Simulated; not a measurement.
# CH₇InOSi: an energy map over two coordinates

A grid of calculations on CH₇InOSi, SMILES [OH][InH][CH2][SiH3], to see where the energy is lowest and how it rises around there.

Method: RKS PBE0-D4/def2-SVP; program: unnamed code.

## 1. The system as given

SMILES `[OH][InH][CH2][SiH3]`, 11 atoms, charge 0, spin multiplicity 1.

Atoms are counted from 1 here; the program's logs count them from 0.

Bond lengths: O1–In2 2.033 Å, O1–H5 0.977 Å, In2–C3 2.190 Å, In2–H6 1.728 Å, C3–Si4 1.881 Å, C3–H7 1.111 Å, C3–H8 1.110 Å, Si4–H9 1.508 Å, Si4–H10 1.509 Å, Si4–H11 1.506 Å. Angles: In2–O1–H5 110.7°, O1–In2–C3 113.1°, O1–In2–H6 111.7°, C3–In2–H6 135.2°, In2–C3–Si4 111.9°, In2–C3–H7 106.5°, In2–C3–H8 108.2°, Si4–C3–H7 110.7°, Si4–C3–H8 111.8°, H7–C3–H8 107.4°, C3–Si4–H9 112.9°, C3–Si4–H10 110.1°, C3–Si4–H11 110.4°, H9–Si4–H10 107.5°, H9–Si4–H11 108.1°, H10–Si4–H11 107.7°.

Geometry (Å):

```xyz
11
CH7InOSi
O    -2.1350    1.3814    0.2789
In   -0.9005    0.3800    1.5462
C     0.6103   -0.8187    0.5076
Si    0.9231   -0.1954   -1.2395
H    -1.9052    1.1893   -0.6507
H    -1.2887    0.6966    3.2000
H     0.2291   -1.8621    0.4900
H     1.5371   -0.8136    1.1182
H     1.9079   -1.0475   -2.0000
H    -0.3663   -0.1814   -2.0239
H     1.4534    1.2143   -1.2062
```

This geometry comes from a loose relaxation at PBE in a small basis, which is not shown.

## 2. Relaxing the molecule

input.yaml reads:

```yaml
crystal:
  periodic: [false, false, false]
  atoms:
    - { symbol: O, position_ang: [-2.135019, 1.381405, 0.278917] }
    - { symbol: In, position_ang: [-0.900482, 0.380029, 1.546151] }
    - { symbol: C, position_ang: [0.610333, -0.818725, 0.507594] }
    - { symbol: Si, position_ang: [0.923131, -0.195356, -1.239528] }
    - { symbol: H, position_ang: [-1.90516, 1.189318, -0.650703] }
    - { symbol: H, position_ang: [-1.288705, 0.696589, 3.199999] }
    - { symbol: H, position_ang: [0.229062, -1.862141, 0.489995] }
    - { symbol: H, position_ang: [1.537105, -0.813593, 1.118229] }
    - { symbol: H, position_ang: [1.90789, -1.047474, -1.999983] }
    - { symbol: H, position_ang: [-0.366257, -0.181445, -2.023936] }
    - { symbol: H, position_ang: [1.453401, 1.214293, -1.206234] }
basis:
  gaussian: { orbitals: def2-SVP }
hamiltonian:
  xc: pbe0
  dispersion: d4
output:
  forces: true
relax:
  f_tol: 0.003
  max_steps: 120
```

On the command line:

```
$ dft run input.yaml --threads 1 --pin off --max-ram 2560MiB --backend cpu --events-out ev --progress --plain --runs-dir out
```

What it wrote, shortened:

```text
Warning: RAYON_NUM_THREADS=1 ignored (pool sized by the plan → 1); use --threads N
[...]
Functional definition: PBE0
[...]
1230 factors; integrals over basis functions are off by at most 3.3e-4 eV
[...]
mean field -16237.42425860 eV, -596.7143353823 hartree, gradient 1.0e-5 eV, S^2 0.000000; 0 other end points of the search recorded, 0 dependent functions left out
[...]
reference -16237.42429656 eV, -596.7143367772 hartree; 28, 28 occupied and 79, 79 virtual orbitals, 1230 factors
relax step   1: F+E_penalty+E_count = -16237.62011846 eV  Δ(F+E_penalty+E_count) = +0.000e0 eV  max|allowed force component| = 5.581e-1 eV/Å  Δτ_max = 0.0000 Å  (26 SCF iters, accepted)
[...]
relax step   4: F+E_penalty+E_count = -16237.64154289 eV  Δ(F+E_penalty+E_count) = -3.158e-4 eV  max|allowed force component| = 1.583e-2 eV/Å  Δτ_max = 0.0211 Å  (30 SCF iters, accepted)
[...]
relax step   7: F+E_penalty+E_count = -16237.64183099 eV  Δ(F+E_penalty+E_count) = -2.276e-5 eV  max|allowed force component| = 2.952e-3 eV/Å  Δτ_max = 0.0070 Å  (22 SCF iters, accepted)
[...]
relax step  10: F+E_penalty+E_count = -16237.64186205 eV  Δ(F+E_penalty+E_count) = -1.041e-5 eV  max|allowed force component| = 3.842e-3 eV/Å  Δτ_max = 0.0140 Å  (23 SCF iters, accepted)
[...]
relax step  13: F+E_penalty+E_count = -16237.64187153 eV  Δ(F+E_penalty+E_count) = +2.555e-6 eV  max|allowed force component| = 5.721e-3 eV/Å  Δτ_max = 0.0026 Å  (20 SCF iters, rejected (line search))
[...]
relax step  14: F+E_penalty+E_count = -16237.64187735 eV  Δ(F+E_penalty+E_count) = -3.271e-6 eV  max|allowed force component| = 1.775e-3 eV/Å  Δτ_max = 0.0012 Å  (19 SCF iters, accepted)
1230 factors; integrals over basis functions are off by at most 3.4e-4 eV
[...]
mean field -16237.44532095 eV, -596.7151094091 hartree, gradient 2.8e-5 eV, S^2 0.000000; 1 other end points of the search recorded, 0 dependent functions left out
[...]
reference -16237.44535886 eV, -596.7151108024 hartree; 28, 28 occupied and 79, 79 virtual orbitals, 1230 factors
Total energy: -16237.64191527 eV, -596.7223341172 hartree
Atom 0 at    -2.101738     1.407929     0.294444 Å, force     0.000770    -0.000778    -0.000561 eV/Å
Atom 1 at    -0.905778     0.374641     1.531149 Å, force    -0.001245     0.001598    -0.000228 eV/Å
Atom 2 at     0.603142    -0.800057     0.508020 Å, force     0.001121    -0.000064    -0.001775 eV/Å
Atom 3 at     0.914945    -0.212299    -1.240725 Å, force    -0.000364    -0.000297     0.000149 eV/Å
Atom 4 at    -1.900704     1.271299    -0.638291 Å, force    -0.000198     0.000125     0.001364 eV/Å
Atom 5 at    -1.291780     0.618229     3.183983 Å, force    -0.000187    -0.000160     0.000293 eV/Å
Atom 6 at     0.247105    -1.844823     0.503549 Å, force     0.000512    -0.000123     0.000151 eV/Å
Atom 7 at     1.526841    -0.776404     1.108867 Å, force    -0.000426    -0.000475     0.000860 eV/Å
Atom 8 at     1.925737    -1.047838    -1.963764 Å, force    -0.000046    -0.000315     0.000018 eV/Å
Atom 9 at    -0.356409    -0.250222    -2.033058 Å, force     0.000084     0.000198    -0.000068 eV/Å
Atom 10 at     1.403938     1.202445    -1.233671 Å, force    -0.000021     0.000289    -0.000204 eV/Å
Dipole moment:     0.328491    -0.366829     0.126524 e Å
```

It took 92 s on 1 thread of Arm Neoverse V1, shared host; peak memory 0.25 GiB.

Energy and force along the way:

```csv
step,energy from step 1 (eV),largest force component (eV/Å)
1,0.0000,0.5581
2,-0.0194,0.1550
3,-0.0211,0.0310
4,-0.0214,0.0158
5,-0.0216,0.0165
6,-0.0217,0.0062
7,-0.0217,0.0030
8,-0.0217,0.0042
9,-0.0217,0.0034
10,-0.0217,0.0038
11,-0.0218,0.0036
12,-0.0218,0.0054
13,-0.0218,0.0057
14,-0.0218,0.0018
```

Bonds that changed most:

```csv
bond,before (Å),after (Å),change (Å)
O1–In2,2.033,2.007,-0.026
In2–C3,2.190,2.169,-0.022
In2–H6,1.728,1.715,-0.013
O1–H5,0.977,0.964,-0.013
Si4–H10,1.509,1.499,-0.011
Si4–H9,1.508,1.498,-0.010
C3–Si4,1.881,1.871,-0.010
Si4–H11,1.506,1.497,-0.010
```

## 3. Setting up the map

- umbrella angle at In2 (between each of its bonds and their common axis; 90 is planar): 9 values from 66 to 114 °
- change of the bonds In2–O1, In2–C3, In2–H6, all alike: 9 values from −0.216 to 0.334 Å

Nothing else is relaxed (all other coordinates rigid). Energies count from the relaxed molecule at the same level. Points are written as (first, second).

Of the runs on the grid, 3 are shown in the steps below; the others differ only in the two coordinates.

## 4. The run at (90°, −0.010 Å)

input.yaml reads:

```yaml
crystal:
  periodic: [false, false, false]
  atoms:
    - { symbol: O, position_ang: [-2.09833, 1.399646, 0.300462] }
    - { symbol: In, position_ang: [-0.905778, 0.374641, 1.531149] }
    - { symbol: C, position_ang: [0.593432, -0.798033, 0.512582] }
    - { symbol: Si, position_ang: [0.905142, -0.21206, -1.236779] }
    - { symbol: H, position_ang: [-1.897772, 1.2624, -0.632285] }
    - { symbol: H, position_ang: [-1.291706, 0.614132, 3.174226] }
    - { symbol: H, position_ang: [0.235529, -1.842165, 0.509078] }
    - { symbol: H, position_ang: [1.517563, -0.775606, 1.112811] }
    - { symbol: H, position_ang: [1.913971, -1.049908, -1.959887] }
    - { symbol: H, position_ang: [-0.366794, -0.248271, -2.028257] }
    - { symbol: H, position_ang: [1.396662, 1.201814, -1.231037] }
basis:
  gaussian: { orbitals: def2-SVP }
hamiltonian:
  xc: pbe0
  dispersion: d4
output:
  forces: true
```

On the command line:

```
$ dft run input.yaml --threads 1 --pin off --max-ram 2560MiB --backend cpu --events-out ev --progress --plain --runs-dir out
```

What it wrote, shortened:

```text
Warning: RAYON_NUM_THREADS=1 ignored (pool sized by the plan → 1); use --threads N
[...]
Functional definition: PBE0
[...]
1142 factors; integrals over basis functions are off by at most 1.2e-3 eV
[...]
mean field -16237.44237150 eV, -596.7150010190 hartree, gradient 6.4e-5 eV, S^2 0.000000; 0 other end points of the search recorded, 0 dependent functions left out
[...]
reference -16237.44240941 eV, -596.7150024122 hartree; 28, 28 occupied and 79, 79 virtual orbitals, 1142 factors
Total energy: -16237.63951734 eV, -596.7222459948 hartree
Atom 0 at    -2.098330     1.399646     0.300462 Å, force    -0.108012     0.096851    -0.136637 eV/Å
Atom 1 at    -0.905778     0.374641     1.531149 Å, force     0.051317    -0.062238     0.075347 eV/Å
Atom 2 at     0.593432    -0.798033     0.512582 Å, force     0.076885    -0.048462    -0.051690 eV/Å
Atom 3 at     0.905142    -0.212060    -1.236779 Å, force     0.010560    -0.011060    -0.000005 eV/Å
Atom 4 at    -1.897772     1.262400    -0.632285 Å, force    -0.012785     0.010983     0.000361 eV/Å
Atom 5 at    -1.291706     0.614132     3.174226 Å, force    -0.025654     0.021272     0.124242 eV/Å
Atom 6 at     0.235529    -1.842165     0.509078 Å, force     0.006108    -0.003195    -0.003106 eV/Å
Atom 7 at     1.517563    -0.775606     1.112811 Å, force     0.004425    -0.007193    -0.006094 eV/Å
Atom 8 at     1.913971    -1.049908    -1.959887 Å, force    -0.000878     0.001364    -0.002467 eV/Å
Atom 9 at    -0.366794    -0.248271    -2.028257 Å, force    -0.001093     0.000753    -0.000108 eV/Å
Atom 10 at     1.396662     1.201814    -1.231037 Å, force    -0.000874     0.000925     0.000158 eV/Å
Dipole moment:     0.327307    -0.362444     0.123907 e Å
```

It took 6 s on 1 thread of Arm Neoverse V1, shared host; peak memory 0.22 GiB.

On the map this point reads 0.06 kcal/mol.

## 5. The run at (72°, −0.010 Å)

input.yaml reads:

```yaml
crystal:
  periodic: [false, false, false]
  atoms:
    - { symbol: O, position_ang: [-2.428949, 0.870954, 0.339079] }
    - { symbol: In, position_ang: [-0.905778, 0.374641, 1.531149] }
    - { symbol: C, position_ang: [0.099527, -1.257965, 0.539064] }
    - { symbol: Si, position_ang: [0.354039, -0.947506, -1.288401] }
    - { symbol: H, position_ang: [-2.289344, 0.630339, -0.583793] }
    - { symbol: H, position_ang: [-1.604892, 0.193896, 3.075354] }
    - { symbol: H, position_ang: [-0.52192, -2.15722, 0.692237] }
    - { symbol: H, position_ang: [1.058512, -1.437148, 1.051938] }
    - { symbol: H, position_ang: [1.013198, -2.096225, -1.987375] }
    - { symbol: H, position_ang: [-0.963329, -0.702761, -1.959379] }
    - { symbol: H, position_ang: [1.202247, 0.268371, -1.49541] }
basis:
  gaussian: { orbitals: def2-SVP }
hamiltonian:
  xc: pbe0
  dispersion: d4
output:
  forces: true
```

On the command line:

```
$ dft run input.yaml --threads 1 --pin off --max-ram 2560MiB --backend cpu --events-out ev --progress --plain --runs-dir out
```

What it wrote, shortened:

```text
Warning: RAYON_NUM_THREADS=1 ignored (pool sized by the plan → 1); use --threads N
[...]
Functional definition: PBE0
[...]
1142 factors; integrals over basis functions are off by at most 1.2e-3 eV
[...]
mean field -16236.86776542 eV, -596.6938846351 hartree, gradient 3.5e-5 eV, S^2 0.000000; 0 other end points of the search recorded, 0 dependent functions left out
[...]
reference -16236.86780292 eV, -596.6938860129 hartree; 28, 28 occupied and 79, 79 virtual orbitals, 1142 factors
Total energy: -16237.06774260 eV, -596.7012336608 hartree
Atom 0 at    -2.428949     0.870954     0.339079 Å, force    -0.138533     0.494765    -0.266507 eV/Å
Atom 1 at    -0.905778     0.374641     1.531149 Å, force    -1.009707    -1.283186    -0.001483 eV/Å
Atom 2 at     0.099527    -1.257965     0.539064 Å, force     0.921440     0.139958    -0.279522 eV/Å
Atom 3 at     0.354039    -0.947506    -1.288401 Å, force     0.041431    -0.122159     0.060491 eV/Å
Atom 4 at    -2.289344     0.630339    -0.583793 Å, force     0.028188     0.078518    -0.030849 eV/Å
Atom 5 at    -1.604892     0.193896     3.075354 Å, force     0.279332     0.553332     0.531227 eV/Å
Atom 6 at    -0.521920    -2.157220     0.692237 Å, force    -0.190627     0.187729     0.166715 eV/Å
Atom 7 at     1.058512    -1.437148     1.051938 Å, force     0.061715    -0.090559    -0.127352 eV/Å
Atom 8 at     1.013198    -2.096225    -1.987375 Å, force    -0.005109     0.008040    -0.037252 eV/Å
Atom 9 at    -0.963329    -0.702761    -1.959379 Å, force     0.008399     0.007016    -0.014883 eV/Å
Atom 10 at     1.202247     0.268371    -1.495410 Å, force     0.003471     0.026547    -0.000585 eV/Å
Dipole moment:     0.548212    -0.030953     0.135886 e Å
```

It took 5.9 s on 1 thread of Arm Neoverse V1, shared host; peak memory 0.22 GiB.

On the map this point reads 13.2 kcal/mol.

## 6. The run at (66°, −0.079 Å)

input.yaml reads:

```yaml
crystal:
  periodic: [false, false, false]
  atoms:
    - { symbol: O, position_ang: [-2.451886, 0.67059, 0.41824] }
    - { symbol: In, position_ang: [-0.905778, 0.374641, 1.531149] }
    - { symbol: C, position_ang: [-0.115776, -1.321564, 0.600606] }
    - { symbol: Si, position_ang: [0.101385, -1.099645, -1.24449] }
    - { symbol: H, position_ang: [-2.326319, 0.393154, -0.496276] }
    - { symbol: H, position_ang: [-1.663465, 0.068638, 2.948112] }
    - { symbol: H, position_ang: [-0.811083, -2.153479, 0.807453] }
    - { symbol: H, position_ang: [0.840304, -1.570966, 1.088977] }
    - { symbol: H, position_ang: [0.627607, -2.328085, -1.92024] }
    - { symbol: H, position_ang: [-1.210936, -0.757268, -1.881797] }
    - { symbol: H, position_ang: [1.049422, 0.024448, -1.524327] }
basis:
  gaussian: { orbitals: def2-SVP }
hamiltonian:
  xc: pbe0
  dispersion: d4
output:
  forces: true
```

On the command line:

```
$ dft run input.yaml --threads 1 --pin off --max-ram 2560MiB --backend cpu --events-out ev --progress --plain --runs-dir out
```

What it wrote, shortened:

```text
Warning: RAYON_NUM_THREADS=1 ignored (pool sized by the plan → 1); use --threads N
[...]
Functional definition: PBE0
[...]
1142 factors; integrals over basis functions are off by at most 1.1e-3 eV
[...]
mean field -16236.17993539 eV, -596.6686073477 hartree, gradient 3.8e-5 eV, S^2 0.000000; 0 other end points of the search recorded, 0 dependent functions left out
[...]
reference -16236.17997244 eV, -596.6686087090 hartree; 28, 28 occupied and 79, 79 virtual orbitals, 1142 factors
Total energy: -16236.38642930 eV, -596.6761958588 hartree
Atom 0 at    -2.451886     0.670590     0.418240 Å, force    -1.564858     0.942421    -1.455775 eV/Å
Atom 1 at    -0.905778     0.374641     1.531149 Å, force     0.107098    -0.855727     0.645115 eV/Å
Atom 2 at    -0.115776    -1.321564     0.600606 Å, force     1.686758    -0.688890    -0.885018 eV/Å
Atom 3 at     0.101385    -1.099645    -1.244490 Å, force     0.126097    -0.253779     0.106113 eV/Å
Atom 4 at    -2.326319     0.393154    -0.496276 Å, force    -0.087288     0.136142    -0.067234 eV/Å
Atom 5 at    -1.663465     0.068638     2.948112 Å, force    -0.141667     0.570005     1.779118 eV/Å
Atom 6 at    -0.811083    -2.153479     0.807453 Å, force    -0.196388     0.275559     0.201245 eV/Å
Atom 7 at     0.840304    -1.570966     1.088977 Å, force     0.081355    -0.189258    -0.211093 eV/Å
Atom 8 at     0.627607    -2.328085    -1.920240 Å, force    -0.017463     0.017404    -0.073397 eV/Å
Atom 9 at    -1.210936    -0.757268    -1.881797 Å, force     0.006737     0.009186    -0.033297 eV/Å
Atom 10 at     1.049422     0.024448    -1.524327 Å, force    -0.000380     0.036937    -0.005778 eV/Å
Dipole moment:     0.575988     0.074147     0.110760 e Å
```

It took 5.9 s on 1 thread of Arm Neoverse V1, shared host; peak memory 0.23 GiB.

That is 29.0 kcal/mol from the zero.

## 7. All points together

81 points were computed. Energies in kcal/mol, from the relaxed molecule at the same level:

| change of the bonds In2–O1, In2–C3, In2–H6, all alike (Å) ↓, umbrella angle at In2 (between each of its bonds and their common axis; 90 is planar) (°) → | 66 | 72 | 78 | 84 | 90 | 96 | 102 | 108 | 114 |
| --- | --- | --- | --- | --- | --- | --- | --- | --- | --- |
| 0.334 | 52.4 | 45.5 | 40.6 | 37.6 | 36.6 | 37.6 | 40.4 | 45.1 | 51.7 |
| 0.265 | 42.5 | 35.0 | 29.7 | 26.4 | 25.3 | 26.3 | 29.4 | 34.5 | 41.8 |
| 0.196 | 33.9 | 25.8 | 20.0 | 16.5 | 15.3 | 16.4 | 19.7 | 25.3 | 33.3 |
| 0.128 | 27.3 | 18.5 | 12.3 | 8.5 | 7.2 | 8.4 | 12.0 | 18.1 | 26.8 |
| 0.059 | 23.4 | 13.9 | 7.2 | 3.1 | 1.7 | 3.0 | 6.9 | 13.6 | 23.2 |
| −0.010 | 23.4 | 13.2 | 6.0 | 1.6 | 0.1 | 1.5 | 5.7 | 13.0 | 23.6 |
| −0.079 | 29.0 | 18.0 | 10.1 | 5.4 | 3.7 | 5.3 | 10.0 | 18.0 | 29.6 |
| −0.147 | 41.6 | 29.7 | 21.3 | 16.1 | 14.4 | 16.1 | 21.3 | 30.1 | 42.8 |
| −0.216 | 64.1 | 51.3 | 42.2 | 36.7 | 34.8 | 36.7 | 42.4 | 52.1 | 66.2 |

The largest force on an atom (eV/Å) at each point:

| change of the bonds In2–O1, In2–C3, In2–H6, all alike (Å) ↓, umbrella angle at In2 (between each of its bonds and their common axis; 90 is planar) (°) → | 66 | 72 | 78 | 84 | 90 | 96 | 102 | 108 | 114 |
| --- | --- | --- | --- | --- | --- | --- | --- | --- | --- |
| 0.334 | 4.3 | 3.6 | 2.9 | 2.9 | 2.9 | 2.9 | 2.9 | 3.5 | 4.3 |
| 0.265 | 4.2 | 3.5 | 2.6 | 2.7 | 2.7 | 2.7 | 2.6 | 3.4 | 4.2 |
| 0.196 | 4.0 | 3.3 | 2.5 | 2.3 | 2.4 | 2.3 | 2.4 | 3.2 | 3.9 |
| 0.128 | 3.5 | 2.9 | 2.2 | 1.8 | 1.8 | 1.8 | 2.1 | 2.9 | 3.5 |
| 0.059 | 2.9 | 2.4 | 1.7 | 1.0 | 1.0 | 1.0 | 1.7 | 2.3 | 2.8 |
| −0.010 | 1.9 | 1.6 | 1.2 | 0.6 | 0.2 | 0.6 | 1.2 | 1.6 | 1.9 |
| −0.079 | 2.3 | 2.1 | 2.0 | 1.9 | 1.9 | 1.9 | 2.0 | 2.2 | 2.4 |
| −0.147 | 4.6 | 4.4 | 4.3 | 4.2 | 4.1 | 4.2 | 4.3 | 4.5 | 4.7 |
| −0.216 | 7.8 | 7.6 | 7.4 | 7.3 | 7.3 | 7.3 | 7.4 | 7.6 | 7.9 |

## 8. Summary of results

```
                       quantity                                                                       value
                   lowest point                                              (90°, −0.010 Å), 0.06 kcal/mol
         highest computed point                            (114°, −0.216 Å), 66.1 kcal/mol above the lowest
largest force on an atom (eV/Å)  0.2 at (90°, −0.010 Å) to 7.9 at (114°, −0.216 Å); 0.2 at the lowest point
        time for the whole task                                             11 min on 1 thread, shared host
```

What this shows: The lowest computed point is at (90°, −0.010 Å), 0.06 kcal/mol from the relaxed molecule at the same level. The grid is coarse, so the true minimum lies between grid points and may sit elsewhere than the lowest one. It is the only kind of minimum in the scanned range. The highest computed point, (114°, −0.216 Å), lies 66.1 kcal/mol above the lowest. Round the minimum the two coordinates are nearly uncoupled.
